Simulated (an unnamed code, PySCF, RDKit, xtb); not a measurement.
# Which structure has the formula SiCl4?

Only the formula SiCl4 is given. Aim: find the structure of lowest free energy at 298.15 K, then its properties.

Plan: many cheap relaxations first (GFN2-xTB), then density-functional screening, relaxation at r2SCAN-D4/def2-SVP, vibrations and a final energy. The numbers are computed, not measured.

4 further runs of the same task are left out: 4 set aside as unsound or not needed.

## (1) Possible bonding patterns

All bonding patterns within simple valence rules are listed by program: one Lewis structure each, at most two rings and one unusual centre or charged pair. O–O, O–halogen and N–halogen bonds and N–N–N chains are not drawn. That gives 1 candidate.

| label | SMILES | spin |
| --- | --- | --- |
| c133 | Cl[Si](Cl)(Cl)Cl | singlet |

Candidates are built by distance geometry, with a force field where one applies, in up to four conformers (letters a to d). 9 starts with atoms placed at random are added, to find patterns that the rules miss.

## (2) First filter: tight binding

All 10 starts are relaxed the same way. One of them, c588 (atoms placed at random), in full:

Input file start.xyz:

```xyz
5
c588
Cl     0.702010     0.944140     1.527730
Cl    -1.236940    -1.275010     0.151310
Cl    -1.151900    -0.034670    -1.394420
Cl     1.089340     0.042780    -0.308530
Si    -0.050450     1.854800    -0.233450
```

Launch:

```sh
$ xtb start.xyz --gfn 2 --opt
```

Standard output, cut to the lines that bear on the results:

```text
* xtb version 6.7.1
[...]
          :  # basis functions                  50          :
[...]
          :  # electrons                        32          :
[...]
          :  Hamiltonian                  GFN2-xTB          :
[...]
          :  net charge                          0          :
          :  unpaired electrons                  0          :
[...]
   *** convergence criteria satisfied after 26 iterations ***
[...]
   *** GEOMETRY OPTIMIZATION CONVERGED AFTER 16 ITERATIONS ***
[...]
   *** convergence criteria satisfied after 3 iterations ***
[...]
         ::                     SUMMARY                     ::
         :::::::::::::::::::::::::::::::::::::::::::::::::::::
         :: total energy             -19.958532782629 Eh    ::
         :: gradient norm              0.000423055332 Eh/a0 ::
         :: HOMO-LUMO gap              1.596863597816 eV    ::
         ::.................................................::
         :: SCC energy               -19.969472646905 Eh    ::
         :: -> isotropic ES            0.016202440835 Eh    ::
         :: -> anisotropic ES         -0.004974756256 Eh    ::
         :: -> anisotropic XC         -0.006415916611 Eh    ::
         :: -> dispersion             -0.006562993940 Eh    ::
         :: repulsion energy           0.010939864276 Eh    ::
         :: add. restraining           0.000000000000 Eh    ::
         :: total charge              -0.000000000000 e     ::
         :::::::::::::::::::::::::::::::::::::::::::::::::::::
[...]
        16        2.0000           -0.3798250             -10.3356 (HOMO)
        17                         -0.3211413              -8.7387 (LUMO)
[...]
     #   Z          covCN         q      C6AA      α(0)
     1  17          0.819    -0.239   106.637    15.797
     2  17          0.975     0.009    98.936    15.217
     3  17          0.975    -0.006    99.393    15.252
     4  17          0.819    -0.238   106.607    15.795
     5  14          1.606     0.475   182.679    28.759
[...]
     #   Z sym  total        # sym  WBO       # sym  WBO       # sym  WBO
 ---------------------------------------------------------------------------
     1  17      1.256 --     5      1.209
     2  17      1.060 --     3      1.058
     3  17      1.062 --     2      1.058
     4  17      1.257 --     5      1.210
     5  14      2.424 --     4      1.210     1      1.209
 ---------------------------------------------------------------------------
[...]
molecular dipole:
                 x           y           z       tot (Debye)
 q only:       -0.474       0.897      -0.537
   full:       -0.025       0.033      -0.038       0.142
molecular quadrupole (traceless):
[...]
          | TOTAL ENERGY              -19.958532782629 Eh   |
          | GRADIENT NORM               0.000423055332 Eh/α |
          | HOMO-LUMO GAP               1.596863597816 eV   |
           -------------------------------------------------
[...]
```

## (3) Distinct minima at GFN2-xTB

10 of the 10 relaxations converged; 1 ended on a minimum already found. 9 distinct structures remain:

| label | start | SMILES after | spin | energy (kcal/mol) | note |
| --- | --- | --- | --- | --- | --- |
| c133a | drawn | Cl[Si](Cl)(Cl)Cl | singlet | 0.0 |  |
| c574 | random | [Cl].[Cl][Si]([Cl])[Cl] ‡ | singlet | 63.8 | loosely bound |
| c390 | random | [Cl][Cl].[Cl][Si][Cl] ‡ | singlet | 79.4 | fell apart |
| c327 | random | [Cl][Cl].[Cl][Si][Cl] ‡ | singlet | 82.2 | fell apart |
| c588 | random | [Cl][Cl].[Cl][Si][Cl] ‡ | singlet | 82.2 | fell apart |
| c447 | random | [Cl][Cl].[Cl][Si][Cl] ‡ | singlet | 82.2 | fell apart |
| c399 | random | [Cl][Cl].[Cl][Si][Cl] ‡ | singlet | 82.2 | fell apart |
| c678 | random | [Cl][Cl].[Cl][Si][Cl] ‡ | singlet | 82.2 | fell apart |
| c587 | random | [Cl][Cl].[Cl][Si][Cl] ‡ | singlet | 83.0 | fell apart |

‡ marks the bonded skeleton alone, with all bonds drawn single: no Lewis structure was assigned that passes a check against the bond lengths.

## (4) Single points on the low minima

A choice of the minima (the low ones first, few conformers of a pattern, up to a cap) and the lowest that fell apart get a single point at r2SCAN-D4/def2-SVP on the tight-binding geometry, and one at HF/STO-3G for comparison. The lowest singlets are also tried as triplets at the same geometry (label ending in t). The first, c133a:

Input file input.yaml:

```yaml
crystal:
  periodic: [false, false, false]
  atoms:
    - {symbol: Cl, position_ang: [-2.345644, -0.830747, 1.829970]}
    - {symbol: Cl, position_ang: [0.227840, -2.874321, 1.951533]}
    - {symbol: Cl, position_ang: [-1.237240, -2.242046, -0.926448]}
    - {symbol: Cl, position_ang: [0.547288, 0.088307, 0.559183]}
    - {symbol: Si, position_ang: [-0.701883, -1.464934, 0.853260]}
basis:
  gaussian:
    orbitals: def2-SVP
hamiltonian:
  xc: {name: r2SCAN}
  dispersion: d4
scf:
  lower_state_search: off
```

Launch:

```sh
$ dft run input.yaml --threads 1 --pin off --max-ram 2610MiB --events-out events.jsonl --progress --plain --runs-dir runs
```

Standard output, cut to the lines that bear on the results:

```text
Warning: RAYON_NUM_THREADS=1 ignored (pool sized by the plan → 1); use --threads N
Functional definition: r2SCAN
  name "r2SCAN"
[...]
976 factors; their error is unknown
[...]
mean field -57951.90321083 eV, -2129.6931617872 hartree, gradient 2.9e-6 eV, S^2 0.000000; 0 other end points of the search recorded, 0 dependent functions left out
reference -57951.90321637 eV, -2129.6931619906 hartree; 41, 41 occupied and 49, 49 virtual orbitals, 976 factors
Total energy: -57951.96183751 eV, -2129.6953162778 hartree
Checks for a lower state left out: stability, starts, cluster_reference, orbital_swaps, neighbouring_geometries, increment
```

It took 3.3 s on 1 thread of Arm Neoverse V1, shared host.

Relative energies in kcal/mol, each column from its lowest structure that stays in one piece:

| label | SMILES | spin | GFN2-xTB | HF/STO-3G | r2SCAN-D4/def2-SVP |
| --- | --- | --- | --- | --- | --- |
| c133a | Cl[Si](Cl)(Cl)Cl | singlet | 0.0 | 0.0 | 0.0 |
| c574 | [Cl].[Cl][Si]([Cl])[Cl] ‡ | singlet | 63.8 | 154.3 | 103.6 |
| c574t | [Cl].[Cl][Si]([Cl])[Cl] ‡ | triplet | – | – | 127.5 |
| c390 | [Cl][Cl].[Cl][Si][Cl] ‡ | singlet | 79.4 | 112.4 | 128.2 |
| c133at | Cl[Si](Cl)(Cl)Cl | triplet | – | – | 170.7 |

‡ marks the bonded skeleton alone, with all bonds drawn single: no Lewis structure was assigned that passes a check against the bond lengths.

## (5) Third filter: density-functional geometries

3 candidates are relaxed at r2SCAN-D4/def2-SVP (chosen among the lowest in one piece, with other spins of them); 1 did not finish. The first, c133a:

Edit input.yaml of step 4 so:

```diff
@@ -12,5 +12,7 @@
 hamiltonian:
-  xc: {name: r2SCAN}
+  xc: r2scan
   dispersion: d4
+relax:
+  f_tol: 0.003
 scf:
-  lower_state_search: off
+  lower_state_search: "off"
```

Launch:

```sh
$ dft run input.yaml --threads 1 --pin off --max-ram 2610MiB --events-out events.jsonl --progress --plain --runs-dir runs
```

Standard output, cut to the lines that bear on the results:

```text
Warning: RAYON_NUM_THREADS=1 ignored (pool sized by the plan → 1); use --threads N
[...]
[... 2 set-up lines as earlier in the session ...]
[...]
976 factors; their error is unknown
[...]
mean field -57951.90321083 eV, -2129.6931617872 hartree, gradient 3.4e-6 eV, S^2 0.000000; 0 other end points of the search recorded, 0 dependent functions left out
[...]
reference -57951.90321637 eV, -2129.6931619906 hartree; 41, 41 occupied and 49, 49 virtual orbitals, 976 factors
relax step   1: F+E_penalty+E_count = -57951.96183197 eV  Δ(F+E_penalty+E_count) = +0.000e0 eV  max|allowed force component| = 5.423e-1 eV/Å  Δτ_max = 0.0000 Å  (13 SCF iters, accepted)
[...]
relax step   3: F+E_penalty+E_count = -57951.99264230 eV  Δ(F+E_penalty+E_count) = -1.541e-3 eV  max|allowed force component| = 3.811e-3 eV/Å  Δτ_max = 0.0061 Å  (18 SCF iters, accepted)
[...]
relax step   4: F+E_penalty+E_count = -57951.99264379 eV  Δ(F+E_penalty+E_count) = -1.493e-6 eV  max|allowed force component| = 8.948e-4 eV/Å  Δτ_max = 0.0005 Å  (12 SCF iters, accepted)
Total energy: -57951.99264934 eV, -2129.6964485918 hartree
Atom 0 at    -2.366516    -0.821465     1.842284 Å, force     0.000402    -0.000665     0.000328 eV/Å
Atom 1 at     0.239893    -2.893285     1.964577 Å, force    -0.000440     0.000504     0.000696 eV/Å
Atom 2 at    -1.243333    -2.252585    -0.948611 Å, force    -0.000737    -0.000394    -0.000630 eV/Å
Atom 3 at     0.562285     0.108361     0.555608 Å, force     0.000513     0.000379     0.000500 eV/Å
Atom 4 at    -0.701968    -1.464766     0.853641 Å, force     0.000262     0.000176    -0.000895 eV/Å
Dipole moment:    -0.000052    -0.000026     0.000180 e Å
Checks for a lower state left out: stability, starts, cluster_reference, orbital_swaps, neighbouring_geometries, increment
```

It took 14 s on 1 thread of Arm Neoverse V1, shared host.

Energy change by step (eV): 0.0000, -0.0293, -0.0308, -0.0308.

After the run. Bond lengths: Cl1–Si5 2.040 Å, Cl2–Si5 2.040 Å, Cl3–Si5 2.040 Å, Cl4–Si5 2.040 Å. Angles: Cl1–Si5–Cl2 109.5°, Cl1–Si5–Cl3 109.5°, Cl1–Si5–Cl4 109.5°, Cl2–Si5–Cl3 109.5°, Cl2–Si5–Cl4 109.5°, Cl3–Si5–Cl4 109.5°.

## (6) The relaxed candidates

| label | spin | r2SCAN-D4/def2-SVP (kcal/mol) | r2SCAN-D4/def2-SVP, relaxed (kcal/mol) | time |
| --- | --- | --- | --- | --- |
| c133a | singlet | 0.0 | 0.0 | 14 s |
| c574 | singlet | 103.6 | 99.4 | 32 s |

c133a: Bond lengths: Cl1–Si5 2.040 Å, Cl2–Si5 2.040 Å, Cl3–Si5 2.040 Å, Cl4–Si5 2.040 Å. Angles: Cl1–Si5–Cl2 109.5°, Cl1–Si5–Cl3 109.5°, Cl1–Si5–Cl4 109.5°, Cl2–Si5–Cl3 109.5°, Cl2–Si5–Cl4 109.5°, Cl3–Si5–Cl4 109.5°.

c574: Bond lengths: Cl1–Si5 2.050 Å, Cl3–Si5 2.050 Å, Cl4–Si5 2.076 Å. Angles: Cl1–Si5–Cl3 108.9°, Cl1–Si5–Cl4 114.6°, Cl3–Si5–Cl4 114.6°.

## (7) Vibrations and thermal terms

The lowest few in one piece go on as finalists. Harmonic vibrations at r2SCAN-D4/def2-SVP test each finalist and give the zero-point energy and the thermal terms. The first, c133a:

Input file input.yaml:

```yaml
basis:
  gaussian:
    orbitals: def2-SVP
crystal:
  periodic: [false, false, false]
  atoms:
    - {symbol: Cl, position_ang: [-2.366516, -0.821465, 1.842284]}
    - {symbol: Cl, position_ang: [0.239893, -2.893285, 1.964577]}
    - {symbol: Cl, position_ang: [-1.243333, -2.252585, -0.948611]}
    - {symbol: Cl, position_ang: [0.562285, 0.108361, 0.555608]}
    - {symbol: Si, position_ang: [-0.701968, -1.464766, 0.853641]}
phonons: {}
scf:
  lower_state_search: off
hamiltonian:
  xc: {name: r2SCAN}
  dispersion: d4
```

Launch:

```sh
$ dft run input.yaml --threads 1 --pin off --max-ram 2610MiB --events-out events.jsonl --progress --plain --runs-dir runs
```

Standard output, cut to the lines that bear on the results:

```text
Warning: RAYON_NUM_THREADS=1 ignored (pool sized by the plan → 1); use --threads N
[... 2 set-up lines as earlier in the session ...]
[...]
976 factors; their error is unknown
[...]
mean field -57951.93421955 eV, -2129.6943013367 hartree, gradient 6.9e-6 eV, S^2 0.000000; 0 other end points of the search recorded, 0 dependent functions left out
[...]
reference -57951.93422510 eV, -2129.6943015405 hartree; 41, 41 occupied and 49, 49 virtual orbitals, 976 factors
[...]
976 factors; their error is unknown
[...]
mean field -57951.93417300 eV, -2129.6942996261 hartree, gradient 2.9e-6 eV, S^2 0.000000; 0 other end points of the search recorded, 0 dependent functions left out
[...]
reference -57951.93417855 eV, -2129.6942998299 hartree; 41, 41 occupied and 49, 49 virtual orbitals, 976 factors
[...]
976 factors; their error is unknown
[...]
mean field -57951.93413343 eV, -2129.6942981718 hartree, gradient 1.4e-6 eV, S^2 0.000000; 0 other end points of the search recorded, 0 dependent functions left out
[...]
reference -57951.93413898 eV, -2129.6942983757 hartree; 41, 41 occupied and 49, 49 virtual orbitals, 976 factors
Total energy: -57951.99264934 eV, -2129.6964485917 hartree
Atom 0 at    -2.366516    -0.821465     1.842284 Å, force     0.000402    -0.000665     0.000329 eV/Å
Atom 1 at     0.239893    -2.893285     1.964577 Å, force    -0.000442     0.000505     0.000696 eV/Å
Atom 2 at    -1.243333    -2.252585    -0.948611 Å, force    -0.000738    -0.000396    -0.000633 eV/Å
Atom 3 at     0.562285     0.108361     0.555608 Å, force     0.000519     0.000388     0.000499 eV/Å
Atom 4 at    -0.701968    -1.464766     0.853641 Å, force     0.000259     0.000168    -0.000892 eV/Å
Dipole moment:    -0.000052    -0.000026     0.000180 e Å
Vibrations: 144.14 144.18 214.38 214.38 214.40 415.45 629.29 629.29 629.33 cm⁻¹, zero-point energy 0.200535 eV
Checks for a lower state left out: stability, starts, cluster_reference, orbital_swaps, neighbouring_geometries, increment
```

It took 1.7 min on 1 thread of Arm Neoverse V1, shared host.

## (8) Zero-point energy and free-energy terms

At 298.15 K and 1 atm, ideal gas, rigid rotor and harmonic oscillator:

| label | SMILES | spin | point group | lowest mode (cm⁻¹) | zero-point (kcal/mol) | G − E (kcal/mol) |
| --- | --- | --- | --- | --- | --- | --- |
| c133a | Cl[Si](Cl)(Cl)Cl | singlet | Td | 144 | 4.6 | -14.4 |
| c574 | [Cl].[Cl][Si]([Cl])[Cl] ‡ | singlet | Cs | 58 | 3.6 | -18.3 |

‡ marks the bonded skeleton alone, with all bonds drawn single: no Lewis structure was assigned that passes a check against the bond lengths.

## (9) Energies at the top level

Each finalist gets a single point at CCSD(T)/def2-SVP + MP2/def2-TZVPP - MP2/def2-SVP.

c133a, CCSD(T)/def2-SVP:

Edit input.yaml of step 7 so:

```diff
@@ -1,4 +1 @@
-basis:
-  gaussian:
-    orbitals: def2-SVP
 crystal:
@@ -11,7 +8,7 @@
     - {symbol: Si, position_ang: [-0.701968, -1.464766, 0.853641]}
-phonons: {}
-scf:
-  lower_state_search: off
-hamiltonian:
-  xc: {name: r2SCAN}
-  dispersion: d4
+basis:
+  gaussian:
+    orbitals: def2-SVP
+correlation:
+  method: ccsd_t
+  frozen_orbitals: {Cl: 5, Si: 5}
```

Launch:

```sh
$ dft run input.yaml --threads 1 --pin off --max-ram 2610MiB --events-out events.jsonl --progress --plain --runs-dir runs
```

Standard output, cut to the lines that bear on the results:

```text
Warning: RAYON_NUM_THREADS=1 ignored (pool sized by the plan → 1); use --threads N
Functional definition: HF
  name "HF"
[...]
801 factors; integrals over basis functions are off by at most 9.8e-4 eV
[...]
mean field -57864.13153160 eV, -2126.4676120693 hartree, gradient 3.3e-6 eV, S^2 0.000000; 0 other end points of the search recorded, 0 dependent functions left out
25 core orbitals not correlated: weight in the atoms' cores, before any rotation towards them, 1.000 or more for the frozen orbitals, at most 0.000 for the correlated occupied ones
reference -57864.13153160 eV, -2126.4676120693 hartree; 16, 16 occupied and 49, 49 virtual orbitals, 801 factors
second order -16.76188227 eV of doubles, -0.00000000 eV of singles
cycle   1  -17.67167104 eV  change   -9.1e-1 eV  update   7.8e-2
[...]
cycle   8  -18.03212464 eV  change   -2.0e-5 eV  update   1.0e-5
perturbative correction -0.41103617 eV, -0.0151053007 hartree
Total energy: -57882.57469241 eV, -2127.1453857278 hartree
```

It took 6.9 s on 1 thread of Arm Neoverse V1, shared host.

## (10) c133a at MP2/def2-TZVPP

Input file input.yaml:

```yaml
crystal:
  periodic: [false, false, false]
  atoms:
    - symbol: Cl
      position_ang: [-2.366516, -0.821465, 1.842284]
    - symbol: Cl
      position_ang: [0.239893, -2.893285, 1.964577]
    - symbol: Cl
      position_ang: [-1.243333, -2.252585, -0.948611]
    - symbol: Cl
      position_ang: [0.562285, 0.108361, 0.555608]
    - symbol: Si
      position_ang: [-0.701968, -1.464766, 0.853641]
basis:
  gaussian: {orbitals: def2-TZVPP}
correlation: {method: mp2, frozen_orbitals: {Cl: 5, Si: 5}}
```

Launch:

```sh
$ dft run input.yaml --threads 1 --pin off --max-ram 2610MiB --events-out events.jsonl --progress --plain --runs-dir runs
```

Standard output:

```text
Warning: RAYON_NUM_THREADS=1 ignored (pool sized by the plan → 1); use --threads N
[... 2 set-up lines as earlier in the session ...]
  exchange = exact_x
  correlation = 0
1253 factors; integrals over basis functions are off by at most 7.0e-4 eV
mean field evaluation 1: about -57882.2493 eV, gradient 2.4e1 eV
mean field evaluation 2: about -57882.5793 eV, gradient 2.5e1 eV
mean field evaluation 4: about -57884.2904 eV, gradient 2.1e0 eV
mean field evaluation 8: about -57884.3319 eV, gradient 1.3e-1 eV
mean field -57884.33203017 eV, -2127.2099666992 hartree, gradient 3.5e-6 eV, S^2 0.000000; 0 other end points of the search recorded, 0 dependent functions left out
25 core orbitals not correlated: weight in the atoms' cores, before any rotation towards them, 1.000 or more for the frozen orbitals, at most 0.000 for the correlated occupied ones
reference -57884.33203017 eV, -2127.2099666992 hartree; 16, 16 occupied and 169, 169 virtual orbitals, 1253 factors
second order -23.51169340 eV of doubles, -0.00000000 eV of singles
Total energy: -57907.84372357 eV, -2128.0740054948 hartree
```

Wall time 9.3 s (1 thread of Arm Neoverse V1, shared host).

## (11) c574 at CCSD(T)/def2-SVP

Input file input.yaml:

```yaml
crystal:
  periodic: [false, false, false]
  atoms:
    - {symbol: Cl, position_ang: [-0.447836, -0.750623, -2.535528]}
    - {symbol: Cl, position_ang: [0.473031, 3.076320, 1.020356]}
    - {symbol: Cl, position_ang: [0.349712, -2.186470, 0.367934]}
    - {symbol: Cl, position_ang: [-0.826980, 1.080148, 0.390305]}
    - {symbol: Si, position_ang: [-0.847738, -0.783145, -0.525458]}
basis:
  gaussian: {orbitals: def2-SVP}
correlation: {method: ccsd_t, frozen_orbitals: {Cl: 5, Si: 5}}
```

Launch:

```sh
$ dft run input.yaml --threads 1 --pin off --max-ram 2610MiB --events-out events.jsonl --progress --plain --runs-dir runs
```

Standard output, cut to the lines that bear on the results:

```text
Warning: RAYON_NUM_THREADS=1 ignored (pool sized by the plan → 1); use --threads N
[... 2 set-up lines as earlier in the session ...]
[...]
805 factors; integrals over basis functions are off by at most 1.1e-3 eV
[...]
mean field -57858.07763378 eV, -2126.2451354277 hartree, gradient 4.8e-6 eV, S^2 0.000000; 0 other end points of the search recorded, 0 dependent functions left out; unrestricted orbitals would lower it
[...]
unrestricted determinant -57859.96008843 eV, -2126.3143143603 hartree, S^2 0.9545
25 core orbitals not correlated: weight in the atoms' cores, before any rotation towards them, 1.000 or more for the frozen orbitals, at most 0.000 for the correlated occupied ones
reference -57858.07763378 eV, -2126.2451354277 hartree; 16, 16 occupied and 49, 49 virtual orbitals, 805 factors
second order -17.95073148 eV of doubles, -0.00000000 eV of singles
cycle   1  -18.36641165 eV  change    -1.5e0 eV  update   1.3e-1
[...]
cycle  16  -19.15117121 eV  change   -7.5e-6 eV  update   2.4e-6
perturbative correction -0.86429025 eV, -0.0317620809 hartree
WARN: these amplitudes may be one of several solutions (largest doubles amplitude 0.32, level shift 1.99 eV)
Total energy: -57878.09309524 eV, -2126.9806900695 hartree
```

Run time: 13 s. Hardware: 1 thread of Arm Neoverse V1, shared host.

For c574 the log finds that unrestricted Hartree-Fock orbitals lie lower, a sign to watch the closed-shell reference there.

## (12) Putting it together

Energies in kcal/mol from c133a; G adds the thermal terms to the CCSD(T)/def2-SVP + MP2/def2-TZVPP - MP2/def2-SVP energy. The columns left of the relaxed level are at the tight-binding geometries.

| label | SMILES | spin | GFN2-xTB | HF/STO-3G | r2SCAN-D4/def2-SVP | r2SCAN-D4/def2-SVP, relaxed | HF/def2-SVP | MP2/def2-SVP | CCSD(T)/def2-SVP + MP2/def2-TZVPP - MP2/def2-SVP | G | share at equilibrium | T1 |
| --- | --- | --- | --- | --- | --- | --- | --- | --- | --- | --- | --- | --- |
| c133a | Cl[Si](Cl)(Cl)Cl | singlet | 0.0 | 0.0 | 0.0 | 0.0 | 0.0 | 0.0 | 0.0 | 0.0 | 100.0 % | 0.009 |
| c574 | [Cl].[Cl][Si]([Cl])[Cl] ‡ | singlet | 63.8 | 154.3 | 103.6 | 99.4 | 139.6 | 112.2 | 100.0 | 96.1 | < 0.1 % | 0.026 |

‡ marks the bonded skeleton alone, with all bonds drawn single: no Lewis structure was assigned that passes a check against the bond lengths.

Lowest found: c133a, `Cl[Si](Cl)(Cl)Cl`, a singlet of point group Td. Bond lengths: Cl1–Si5 2.040 Å, Cl2–Si5 2.040 Å, Cl3–Si5 2.040 Å, Cl4–Si5 2.040 Å. Angles: Cl1–Si5–Cl2 109.5°, Cl1–Si5–Cl3 109.5°, Cl1–Si5–Cl4 109.5°, Cl2–Si5–Cl3 109.5°, Cl2–Si5–Cl4 109.5°, Cl3–Si5–Cl4 109.5°.

```xyz
5

Cl   -2.3665   -0.8215    1.8423
Cl    0.2399   -2.8933    1.9646
Cl   -1.2433   -2.2526   -0.9486
Cl    0.5623    0.1084    0.5556
Si   -0.7020   -1.4648    0.8536
```

[end of part 1 of 2]
